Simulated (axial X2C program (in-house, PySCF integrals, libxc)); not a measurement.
# A two-component session on HsNa: properties at the nuclei

Aim: properties at the nuclei of HsNa, with spin–orbit coupling in the Hamiltonian from the start.

Computed with an in-house X2C program for linear molecules on PySCF integrals. Level: two-component X2C with atomic mean-field terms, Hs dyall-cv3z, Na dyall-cv3z.

All values are calculated.

### 1 Set-up

Contents of task.json:

```json
{
 "zs": [
  108,
  11
 ],
 "q": 0,
 "bas": [
  "dyall-cv3z",
  "dyall-cv3z"
 ],
 "r0": 2.89,
 "levels": [
  "PBE0",
  "HF",
  "BHandHLYP",
  "PBE50",
  "LDA"
 ],
 "nst": 3
}
```

Keys: zs atomic numbers; q charge; bas basis sets; r0 starting distance in Å; levels methods (HF also brings MP2); nst determinants followed.

Started as:

```
$ python soeom.py task.json out
```

Nuclei are Gaussian, cores are contracted, and the Gaunt term is on.

### 2 Expectation values, lowest determinant

R = 3.160 Å. State: Ω = 5/2 (unpaired: ω = 5/2).

Output of the PBE0 run:

```text
two-component X2C + atomic mean field  PBE0
basis functions 293  fitting functions 1265  grid points 5087
iter        total energy     max residual
   1     -42938.792452448     1.26e-05
   2     -42938.792452461     1.29e-05
   3     -42938.792452477     1.41e-05
   4     -42938.792452481     1.15e-05
   5     -42938.792452482     4.23e-06
converged
one-electron -58193.01530876  Coulomb 15792.64132361  exact exchange -167.20110874  xc functional -515.56761631  nuclear repulsion 198.94383752  atomic mean-field constant -54.59357981
```

The highest occupied spinor is 40% Na s, 26% Hs p, 25% Hs d.

| level | Eeff magnitude (GV/cm) | Ws magnitude Hs (kHz) | A∥/gI Hs (MHz) | qzz Hs (a.u.) | A∥/gI Na (MHz) | qzz Na (a.u.) | μ (D) |
| --- | --- | --- | --- | --- | --- | --- | --- |
| PBE0 | 197 | 179 | 261 | -4.31 | -88.4 | -0.07 | 3.50 |
| HF | 929 | 858 | 2350 | -3.57 | -75 | -0.05 | 5.40 |
| BHandHLYP | 406 | 373 | -52.5 | -4.11 | -98.3 | -0.07 | 3.36 |
| PBE50 | 446 | 409 | -1.83 | -4.89 | -87.3 | -0.06 | 3.76 |
| LDA | 43.6 | 38.5 | 564 | -2.15 | -45.6 | -0.07 | 4.58 |

Eeff is the effective electric field on the electron dipole moment in this Ω state and Ws the scalar–pseudoscalar constant (defined with the proton number Z and per Ω); A∥ is the parallel hyperfine constant, which follows by multiplying with the nuclear g factor gI = μI/(I μN); qzz is the electric field gradient, eQq0 = 234.96 MHz × Q/barn × qzz; μ is positive if Na is the positive end. The operators were transformed with the bare-nucleus X2C matrices.

### 3 Results

```
                    quantity                        value
                lowest state  Ω = 5/2 (unpaired: ω = 5/2)
Eeff magnitude (GV/cm), PBE0                          197
 Ws magnitude Hs (kHz), PBE0                          179
        A∥/gI Hs (MHz), PBE0                          261
         qzz Hs (a.u.), PBE0                        -4.31
```

In words: In the first state, the effective field runs from 43.6 to 929 GV/cm over the mean-field levels, so the levels don't agree on it. The expectation values come from single determinants. Eeff is the effective electric field on the electron dipole moment in this Ω state and Ws the scalar–pseudoscalar constant (defined with the proton number Z and per Ω); A∥ is the parallel hyperfine constant, which follows by multiplying with the nuclear g factor gI = μI/(I μN); qzz is the electric field gradient, eQq0 = 234.96 MHz × Q/barn × qzz; μ is positive if Na is the positive end. The operators were transformed with the bare-nucleus X2C matrices.

The run behind this (2 atoms in its input) took 16 s of wall time on one thread of Arm Neoverse V2. The host was shared, so the time is rough.
